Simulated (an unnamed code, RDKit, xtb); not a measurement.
# Isomers of C3H9BO2S, a sample narrowed down

Which of a sample of isomers of C3H9BO2S is the most stable in the gas at 298.15 K, and what are its properties? The sample is small against all isomers, and the most stable one of this formula need not be in it.

The funnel: GFN2-xTB relaxations, single points with a density functional, relaxations at B3LYP-D3(BJ)/def2-SVP, harmonic vibrations (at GFN2-xTB), and a last energy at a higher level. All values are calculated.

## Step 1: Possible bonding patterns

Isomers were taken from a list of plausible structures; this is a sample, not all of them. That gives 5 candidates.

```tsv
label	SMILES	spin
c056	CCSCB(O)O	singlet
c155	CS[C@H](C)B(O)O	singlet
c359	CCOB(O)SC	singlet
c609	COCSB(C)O	singlet
c688	BSCOCOC	singlet
```

Candidates are built by distance geometry, with a force field where one applies, in up to four conformers (letters a to d).

## Step 2: First filter: tight binding

All 19 starts are relaxed the same way. One of them, c359a (taken from a list of plausible isomers, embedded by distance geometry and UFF), in full:

The input, start.xyz:

```xyz
16
c359a
C      1.180397    -2.088586    -2.601874
C      0.468773    -0.903660    -1.924680
C     -2.088090    -0.811598     1.854007
B     -0.304474    -0.006433     0.046442
O      0.374991    -1.116439    -0.548161
O      0.471284     1.179653     0.512502
S     -2.168556    -0.019803     0.281391
H      2.209218    -2.157491    -2.154483
H      1.274875    -1.944355    -3.694821
H      0.623886    -3.023527    -2.452662
H      1.043298     0.045557    -2.168897
H     -0.554603    -0.833819    -2.409238
H      0.701739     0.930191     1.423647
H     -1.562036    -0.196917     2.577334
H     -1.577549    -1.782173     1.826699
H     -3.127356    -0.941013     2.283286
```

Command:

```sh
$ xtb start.xyz --gfn 2 --opt
```

Standard output (excerpt; [...] marks lines left out):

```text
* xtb version 6.7.1
[...]
          :  # basis functions                  43          :
[...]
          :  # electrons                        42          :
[...]
          :  Hamiltonian                  GFN2-xTB          :
[...]
          :  net charge                          0          :
          :  unpaired electrons                  0          :
[...]
   *** convergence criteria satisfied after 12 iterations ***
[...]
   *** GEOMETRY OPTIMIZATION CONVERGED AFTER 45 ITERATIONS ***
[...]
   *** convergence criteria satisfied after 3 iterations ***
[...]
         ::                     SUMMARY                     ::
         :::::::::::::::::::::::::::::::::::::::::::::::::::::
         :: total energy             -23.726973989279 Eh    ::
         :: gradient norm              0.000235182541 Eh/a0 ::
         :: HOMO-LUMO gap              5.062263984797 eV    ::
         ::.................................................::
         :: SCC energy               -23.946002027216 Eh    ::
         :: -> isotropic ES            0.081259022343 Eh    ::
         :: -> anisotropic ES         -0.003871702432 Eh    ::
         :: -> anisotropic XC          0.007328971657 Eh    ::
         :: -> dispersion             -0.009799381236 Eh    ::
         :: repulsion energy           0.219028037937 Eh    ::
         :: add. restraining           0.000000000000 Eh    ::
         :: total charge               0.000000000000 e     ::
         :::::::::::::::::::::::::::::::::::::::::::::::::::::
[...]
        21        2.0000           -0.3625950              -9.8667 (HOMO)
        22                         -0.1765602              -4.8044 (LUMO)
[...]
     #   Z          covCN         q      C6AA      α(0)
     1   6          3.750    -0.119    22.852     6.817
     2   6          3.685     0.081    19.421     6.309
     3   6          3.744    -0.045    21.457     6.608
     4   5          2.485     0.491    16.493     7.141
     5   8          1.639    -0.367    20.227     6.071
     6   8          1.598    -0.474    22.382     6.385
     7  16          1.874    -0.298   153.980    20.885
     8   1          0.925     0.053     2.283     2.363
     9   1          0.925     0.051     2.306     2.375
    10   1          0.925     0.057     2.240     2.340
    11   1          0.924     0.050     2.323     2.384
    12   1          0.924     0.040     2.446     2.446
    13   1          0.806     0.311     0.690     1.304
    14   1          0.925     0.054     2.272     2.357
[...]
     #   Z sym  total        # sym  WBO       # sym  WBO       # sym  WBO
 ---------------------------------------------------------------------------
     1   6      3.993 --     2      1.012     8      0.986    10      0.984
                             9      0.984
     2   6      3.938 --     1      1.012    11      0.973    12      0.970
                             5      0.956
     3   6      3.976 --     7      1.002    14      0.987    15      0.987
                            16      0.985
     4   5      3.399 --     5      1.166     6      1.164     7      1.023
     5   8      2.264 --     4      1.166     2      0.956
     6   8      2.146 --     4      1.164    13      0.879
     7  16      2.149 --     4      1.023     3      1.002
     8   1      0.997 --     1      0.986
     9   1      0.997 --     1      0.984
    10   1      0.997 --     1      0.984
[...]
molecular dipole:
                 x           y           z       tot (Debye)
 q only:        0.406       0.026      -0.148
   full:        0.795       0.363       0.136       2.249
molecular quadrupole (traceless):
[...]
          | TOTAL ENERGY              -23.726973989279 Eh   |
          | GRADIENT NORM               0.000235182541 Eh/α |
          | HOMO-LUMO GAP               5.062263984797 eV   |
           -------------------------------------------------
[...]
```

## Step 3: The minima found

19 of the 19 relaxations converged; 1 ended on a minimum already found. 18 distinct structures remain:

```tsv
label	start	SMILES after	spin	energy (kcal/mol)
c359a	drawn	CCOB(O)SC	singlet	0.0
c359b	drawn	CCOB(O)SC	singlet	3.6
c359c	drawn	CCOB(O)SC	singlet	7.6
c056c	drawn	CCSCB(O)O	singlet	15.4
c155c	drawn	CS[C@H](C)B(O)O	singlet	16.1
c155d	drawn	CS[C@H](C)B(O)O	singlet	16.4
c056d	drawn	CCSCB(O)O	singlet	17.2
c155a	drawn	CS[C@H](C)B(O)O	singlet	18.6
c056b	drawn	CCSCB(O)O	singlet	18.7
c056a	drawn	CCSCB(O)O	singlet	19.6
c609d	drawn	COCSB(C)O	singlet	33.6
c609b	drawn	COCSB(C)O	singlet	34.1
c609a	drawn	COCSB(C)O	singlet	34.4
c609c	drawn	COCSB(C)O	singlet	38.3
c688b	drawn	BSCOCOC	singlet	61.2
c688c	drawn	BSCOCOC	singlet	62.2
c688d	drawn	BSCOCOC	singlet	62.7
c688a	drawn	BSCOCOC	singlet	64.7
```

## Step 4: Screening with a density functional

A choice of the minima (the low ones first, few conformers of a pattern, up to a cap) and the lowest that fell apart get a single point at r2SCAN-D4/def2-SVP on the tight-binding geometry, and one at HF/STO-3G for comparison. The lowest singlets are also tried as triplets at the same geometry (label ending in t). Within 30 kcal/mol but not screened, among others: c359c, c155a, c056b, c056a. The first, c359a:

The input, input.yaml:

```yaml
crystal:
  periodic: [false, false, false]
  atoms:
    - symbol: C
      position_ang: [0.920542, -1.993431, -2.376303]
    - symbol: C
      position_ang: [0.514128, -0.532110, -2.239857]
    - symbol: C
      position_ang: [-2.144947, -0.896034, 1.802984]
    - symbol: B
      position_ang: [0.008212, -0.206074, 0.134806]
    - symbol: O
      position_ang: [0.796839, -0.031896, -0.945597]
    - symbol: O
      position_ang: [0.402809, 0.294917, 1.328020]
    - symbol: S
      position_ang: [-1.596776, -1.072821, 0.074579]
    - symbol: H
      position_ang: [1.975555, -2.113371, -2.142927]
    - symbol: H
      position_ang: [0.739467, -2.329113, -3.393163]
    - symbol: H
      position_ang: [0.335127, -2.602904, -1.692581]
    - symbol: H
      position_ang: [1.085096, 0.093368, -2.932835]
    - symbol: H
      position_ang: [-0.556309, -0.423386, -2.449539]
    - symbol: H
      position_ang: [1.248348, 0.743331, 1.307016]
    - symbol: H
      position_ang: [-2.223592, 0.157963, 2.046323]
    - symbol: H
      position_ang: [-1.425822, -1.379197, 2.455486]
    - symbol: H
      position_ang: [-3.112879, -1.379653, 1.874079]
basis:
  gaussian:
    orbitals: def2-SVP
hamiltonian:
  xc: {name: r2SCAN}
  dispersion: d4
scf:
  lower_state_search: off
```

Command:

```sh
$ dft run input.yaml --threads 4 --pin off --max-ram 7830MiB --events-out events.jsonl --progress --plain --runs-dir runs
```

Standard output (excerpt; [...] marks lines left out):

```text
Warning: RAYON_NUM_THREADS=4 ignored (pool sized by the plan → 4); use --threads N
Functional definition: r2SCAN
  name "r2SCAN"
[...]
1641 factors; their error is unknown
[...]
mean field -18852.56801205 eV, -692.8190957133 hartree, gradient 3.4e-6 eV, S^2 0.000000; 0 other end points of the search recorded, 0 dependent functions left out
reference -18852.56802403 eV, -692.8190961534 hartree; 32, 32 occupied and 115, 115 virtual orbitals, 1641 factors
Total energy: -18852.66307573 eV, -692.8225892392 hartree
Checks for a lower state left out: stability, starts, cluster_reference, orbital_swaps, neighbouring_geometries, increment
```

Wall time 2 s (4 threads of Arm Neoverse V1, shared host); peak memory 0.19 GiB.

Relative energies in kcal/mol, each column from its lowest structure that stays in one piece:

```tsv
label	SMILES	spin	GFN2-xTB	HF/STO-3G	r2SCAN-D4/def2-SVP
c359a	CCOB(O)SC	singlet	0.0	0.0	0.0
c359b	CCOB(O)SC	singlet	3.6	3.6	4.2
c155c	CS[C@H](C)B(O)O	singlet	16.1	19.6	6.8
c056c	CCSCB(O)O	singlet	15.4	18.4	7.8
c155d	CS[C@H](C)B(O)O	singlet	16.4	19.8	7.9
c056d	CCSCB(O)O	singlet	17.2	22.5	11.6
c155ct	CS[C@H](C)B(O)O	triplet	–	–	124.1
c359at	CCOB(O)SC	triplet	–	–	134.5
```

## Step 5: Third filter: density-functional geometries

3 candidates are relaxed at B3LYP-D3(BJ)/def2-SVP (chosen among the lowest in one piece, one conformer a pattern). The first, c359a:

The input, input.yaml:

```yaml
crystal:
  periodic: [false, false, false]
  atoms:
    - {symbol: C, position_ang: [0.920542, -1.993431, -2.376303]}
    - {symbol: C, position_ang: [0.514128, -0.532110, -2.239857]}
    - {symbol: C, position_ang: [-2.144947, -0.896034, 1.802984]}
    - {symbol: B, position_ang: [0.008212, -0.206074, 0.134806]}
    - {symbol: O, position_ang: [0.796839, -0.031896, -0.945597]}
    - {symbol: O, position_ang: [0.402809, 0.294917, 1.328020]}
    - {symbol: S, position_ang: [-1.596776, -1.072821, 0.074579]}
    - {symbol: H, position_ang: [1.975555, -2.113371, -2.142927]}
    - {symbol: H, position_ang: [0.739467, -2.329113, -3.393163]}
    - {symbol: H, position_ang: [0.335127, -2.602904, -1.692581]}
    - {symbol: H, position_ang: [1.085096, 0.093368, -2.932835]}
    - {symbol: H, position_ang: [-0.556309, -0.423386, -2.449539]}
    - {symbol: H, position_ang: [1.248348, 0.743331, 1.307016]}
    - {symbol: H, position_ang: [-2.223592, 0.157963, 2.046323]}
    - {symbol: H, position_ang: [-1.425822, -1.379197, 2.455486]}
    - {symbol: H, position_ang: [-3.112879, -1.379653, 1.874079]}
basis:
  gaussian:
    orbitals: def2-SVP
scf:
  lower_state_search: off
total_charge: 0
hamiltonian:
  xc: {name: B3LYP}
  dispersion: d3bj
relax:
  f_tol: 0.006
```

Command:

```sh
$ dft run input.yaml --threads 4 --pin off --max-ram 7830MiB --events-out events.jsonl --progress --plain --runs-dir runs
```

Standard output (excerpt; [...] marks lines left out):

```text
Warning: RAYON_NUM_THREADS=4 ignored (pool sized by the plan → 4); use --threads N
[...]
Functional definition: B3LYP
  name "B3LYP"
[...]
1611 factors; integrals over basis functions are off by at most 3.3e-4 eV
[...]
mean field -18858.43526649 eV, -693.0347133371 hartree, gradient 3.3e-6 eV, S^2 0.000000; 0 other end points of the search recorded, 0 dependent functions left out
[...]
reference -18858.43554644 eV, -693.0347236248 hartree; 32, 32 occupied and 115, 115 virtual orbitals, 1611 factors
relax step   1: F+E_penalty+E_count = -18859.05597631 eV  Δ(F+E_penalty+E_count) = +0.000e0 eV  max|allowed force component| = 6.216e-1 eV/Å  Δτ_max = 0.0000 Å  (16 SCF iters, accepted)
[...]
relax step   6: F+E_penalty+E_count = -18859.10533286 eV  Δ(F+E_penalty+E_count) = -3.547e-4 eV  max|allowed force component| = 1.890e-2 eV/Å  Δτ_max = 0.0162 Å  (21 SCF iters, accepted)
[...]
Atom 7 at     2.011875    -2.095759    -2.183783 Å, force     0.000590     0.000173     0.000192 eV/Å
Atom 8 at     0.729432    -2.346741    -3.401797 Å, force    -0.000310    -0.000007    -0.000890 eV/Å
Atom 9 at     0.384666    -2.632635    -1.674856 Å, force     0.000665    -0.001396     0.000495 eV/Å
Atom 10 at     1.031620     0.097640    -2.956745 Å, force    -0.000753    -0.000233     0.001415 eV/Å
Atom 11 at    -0.579303    -0.432980    -2.423261 Å, force     0.000548    -0.000132    -0.002085 eV/Å
Atom 12 at     1.314081     0.723408     1.274690 Å, force     0.000227    -0.000273     0.000788 eV/Å
Atom 13 at    -2.280888     0.161981     2.077262 Å, force    -0.000025     0.000388    -0.000736 eV/Å
Atom 14 at    -1.465318    -1.380234     2.477347 Å, force    -0.000284     0.000127    -0.001140 eV/Å
Atom 15 at    -3.145235    -1.393069     1.846386 Å, force    -0.000324     0.000366     0.001437 eV/Å
Dipole moment:     0.177019     0.047560    -0.045294 e Å
Checks for a lower state left out: stability, starts, cluster_reference, orbital_swaps, neighbouring_geometries, increment
```

Wall time 17 s (4 threads of Arm Neoverse V1, shared host); peak memory 0.38 GiB.

Energy change by step (eV): 0.0000, -0.0415, -0.0458, -0.0484, -0.0490, -0.0494, -0.0494.

After the run. Bond lengths: C1–C2 1.520 Å, C2–O5 1.423 Å, B4–O5 1.361 Å, B4–O6 1.363 Å, C3–S7 1.831 Å, B4–S7 1.832 Å, C1–H8 1.101 Å, C1–H9 1.102 Å, C1–H10 1.101 Å, C2–H11 1.102 Å, C2–H12 1.105 Å, O6–H13 0.967 Å, C3–H14 1.098 Å, C3–H15 1.098 Å, C3–H16 1.098 Å. Some angles: C1–C2–O5 111.6°, C2–O5–B4 124.1°, O5–B4–O6 119.3°, O5–B4–S7 121.7°, O6–B4–S7 119.1°, C3–S7–B4 101.1°, C1–C2–H11 110.6°, C1–C2–H12 110.6°, O5–C2–H11 106.5°, O5–C2–H12 109.9°.

## Step 6: The relaxed candidates

```tsv
label	spin	r2SCAN-D4/def2-SVP (kcal/mol)	B3LYP-D3(BJ)/def2-SVP, relaxed (kcal/mol)	time
c359a	singlet	0.0	0.0	17 s
c056c	singlet	7.8	4.4	1.9 min
c155c	singlet	6.8	5.7	28 s
```

c359a: Bond lengths: C1–C2 1.520 Å, C2–O5 1.423 Å, B4–O5 1.361 Å, B4–O6 1.363 Å, C3–S7 1.831 Å, B4–S7 1.832 Å, C1–H8 1.101 Å, C1–H9 1.102 Å, C1–H10 1.101 Å, C2–H11 1.102 Å, C2–H12 1.105 Å, O6–H13 0.967 Å, C3–H14 1.098 Å, C3–H15 1.098 Å, C3–H16 1.098 Å. Some angles: C1–C2–O5 111.6°, C2–O5–B4 124.1°, O5–B4–O6 119.3°, O5–B4–S7 121.7°, O6–B4–S7 119.1°, C3–S7–B4 101.1°, C1–C2–H11 110.6°, C1–C2–H12 110.6°, O5–C2–H11 106.5°, O5–C2–H12 109.9°.

c056c: Bond lengths: C1–C2 1.524 Å, C3–B4 1.590 Å, B4–O5 1.360 Å, B4–O6 1.362 Å, C2–S7 1.833 Å, C3–S7 1.837 Å, C1–H8 1.103 Å, C1–H9 1.101 Å, C1–H10 1.100 Å, C2–H11 1.101 Å, C2–H12 1.103 Å, C3–H13 1.104 Å, C3–H14 1.102 Å, O5–H15 0.975 Å, O6–H16 0.967 Å. Some angles: C1–C2–S7 116.2°, C3–B4–O5 121.0°, C3–B4–O6 118.9°, O5–B4–O6 120.0°, B4–C3–S7 112.7°, C2–S7–C3 100.7°, C1–C2–H11 110.9°, C1–C2–H12 110.7°, S7–C2–H11 103.8°, S7–C2–H12 107.8°.

c155c: Bond lengths: C2–C3 1.535 Å, C2–B4 1.594 Å, B4–O5 1.360 Å, B4–O6 1.362 Å, C1–S7 1.822 Å, C2–S7 1.848 Å, C1–H8 1.100 Å, C1–H9 1.099 Å, C1–H10 1.101 Å, C2–H11 1.103 Å, C3–H12 1.101 Å, C3–H13 1.101 Å, C3–H14 1.103 Å, O5–H15 0.975 Å, O6–H16 0.967 Å. Some angles: C3–C2–B4 110.9°, C3–C2–S7 108.7°, B4–C2–S7 110.8°, C2–B4–O5 121.7°, C2–B4–O6 118.3°, O5–B4–O6 120.0°, C1–S7–C2 99.6°, C2–C3–H12 109.8°, C2–C3–H13 111.6°, C2–C3–H14 111.3°.

## Step 7: Vibrations and thermal terms

The lowest few in one piece go on as finalists. In this search the thermal terms come from GFN2-xTB at its own nearest minimum. The first, c359a:

The input, start.xyz:

```xyz
16
c359a
C      0.933520    -1.989801    -2.379734
C      0.503008    -0.539796    -2.230142
C     -2.169727    -0.892019     1.791635
B      0.026320    -0.186298     0.156151
O      0.817621    -0.030038    -0.939820
O      0.446850     0.303246     1.356805
S     -1.592725    -1.037315     0.060353
H      2.011875    -2.095759    -2.183783
H      0.729432    -2.346741    -3.401797
H      0.384666    -2.632635    -1.674856
H      1.031620     0.097640    -2.956745
H     -0.579303    -0.432980    -2.423261
H      1.314081     0.723408     1.274690
H     -2.280888     0.161981     2.077262
H     -1.465318    -1.380234     2.477347
H     -3.145235    -1.393069     1.846386
```

Command:

```sh
$ xtb start.xyz --gfn 2 --ohess tight
```

Standard output (excerpt; [...] marks lines left out):

```text
* xtb version 6.7.1
[...]
          :  # basis functions                  43          :
[...]
          :  # electrons                        42          :
[...]
          :  Hamiltonian                  GFN2-xTB          :
[...]
          :  net charge                          0          :
          :  unpaired electrons                  0          :
[...]
   *** convergence criteria satisfied after 12 iterations ***
[...]
   *** GEOMETRY OPTIMIZATION CONVERGED AFTER 8 ITERATIONS ***
[...]
   *** convergence criteria satisfied after 3 iterations ***
[...]
         ::                     SUMMARY                     ::
         :::::::::::::::::::::::::::::::::::::::::::::::::::::
         :: total energy             -23.726976514730 Eh    ::
         :: gradient norm              0.000178753514 Eh/a0 ::
         :: HOMO-LUMO gap              5.061503397615 eV    ::
         ::.................................................::
         :: SCC energy               -23.945941980709 Eh    ::
         :: -> isotropic ES            0.081250012886 Eh    ::
         :: -> anisotropic ES         -0.003850375717 Eh    ::
         :: -> anisotropic XC          0.007325423792 Eh    ::
         :: -> dispersion             -0.009783431798 Eh    ::
         :: repulsion energy           0.218965465979 Eh    ::
         :: add. restraining           0.000000000000 Eh    ::
         :: total charge              -0.000000000000 e     ::
         :::::::::::::::::::::::::::::::::::::::::::::::::::::
[...]
        21        2.0000           -0.3625516              -9.8655 (HOMO)
        22                         -0.1765448              -4.8040 (LUMO)
[...]
molecular dipole:
                 x           y           z       tot (Debye)
 q only:        0.412       0.024      -0.150
   full:        0.804       0.356       0.135       2.261
molecular quadrupole (traceless):
[...]
          | TOTAL ENERGY              -23.726976514730 Eh   |
          | TOTAL ENTHALPY            -23.590533644259 Eh   |
          | TOTAL FREE ENERGY         -23.636514525568 Eh   |
          | GRADIENT NORM               0.000178744692 Eh/α |
[...]
```

## Step 8: Thermal terms of the finalists

As xtb prints them, at 298.15 K, with its own treatment of low modes:

```tsv
label	SMILES	spin	lowest mode (cm⁻¹)	zero-point (kcal/mol)	G − E (kcal/mol)
c359a	CCOB(O)SC	singlet	50	78.9	56.8
c056c	CCSCB(O)O	singlet	43	78.8	57.1
c155c	CS[C@H](C)B(O)O	singlet	33	78.5	56.7
```

## Step 9: Last filter: a higher level

Each finalist gets a single point at CCSD(T)/def2-SVP + MP2/def2-TZVPP - MP2/def2-SVP.

c359a, CCSD(T)/def2-SVP:

The input, input.yaml:

```yaml
crystal:
  periodic: [false, false, false]
  atoms:
    - {symbol: C, position_ang: [0.933520, -1.989801, -2.379734]}
    - {symbol: C, position_ang: [0.503008, -0.539796, -2.230142]}
    - {symbol: C, position_ang: [-2.169727, -0.892019, 1.791635]}
    - {symbol: B, position_ang: [0.026320, -0.186298, 0.156151]}
    - {symbol: O, position_ang: [0.817621, -0.030038, -0.939820]}
    - {symbol: O, position_ang: [0.446850, 0.303246, 1.356805]}
    - {symbol: S, position_ang: [-1.592725, -1.037315, 0.060353]}
    - {symbol: H, position_ang: [2.011875, -2.095759, -2.183783]}
    - {symbol: H, position_ang: [0.729432, -2.346741, -3.401797]}
    - {symbol: H, position_ang: [0.384666, -2.632635, -1.674856]}
    - {symbol: H, position_ang: [1.031620, 0.097640, -2.956745]}
    - {symbol: H, position_ang: [-0.579303, -0.432980, -2.423261]}
    - {symbol: H, position_ang: [1.314081, 0.723408, 1.274690]}
    - {symbol: H, position_ang: [-2.280888, 0.161981, 2.077262]}
    - {symbol: H, position_ang: [-1.465318, -1.380234, 2.477347]}
    - {symbol: H, position_ang: [-3.145235, -1.393069, 1.846386]}
basis:
  gaussian: {orbitals: def2-SVP}
correlation: {method: ccsd_t, frozen_orbitals: {H: 0, C: 1, O: 1, B: 1, S: 5}}
```

Command:

```sh
$ dft run input.yaml --threads 4 --pin off --max-ram 7830MiB --events-out events.jsonl --progress --plain --runs-dir runs
```

Standard output (excerpt; [...] marks lines left out):

```text
Warning: RAYON_NUM_THREADS=4 ignored (pool sized by the plan → 4); use --threads N
Functional definition: HF
  name "HF"
[...]
1467 factors; integrals over basis functions are off by at most 1.4e-3 eV
[...]
mean field -18791.51706344 eV, -690.5755147335 hartree, gradient 9.7e-6 eV, S^2 0.000000; 0 other end points of the search recorded, 0 dependent functions left out
11 core orbitals not correlated: weight in the atoms' cores, before any rotation towards them, 1.000 or more for the frozen orbitals, at most 0.000 for the correlated occupied ones
reference -18791.51706344 eV, -690.5755147335 hartree; 21, 21 occupied and 115, 115 virtual orbitals, 1467 factors
second order -27.50648026 eV of doubles, -0.00000000 eV of singles
cycle   1  -28.52436266 eV  change    -1.0e0 eV  update   1.2e-1
[...]
cycle   9  -29.37596984 eV  change    1.1e-6 eV  update   1.3e-5
perturbative correction -0.83230441 eV, -0.0305866229 hartree
Total energy: -18821.72533769 eV, -691.6856483363 hartree
```

It took 37 s on 4 threads of Arm Neoverse V1, shared host; peak memory 1.3 GiB.

[end of part 1 of 2]
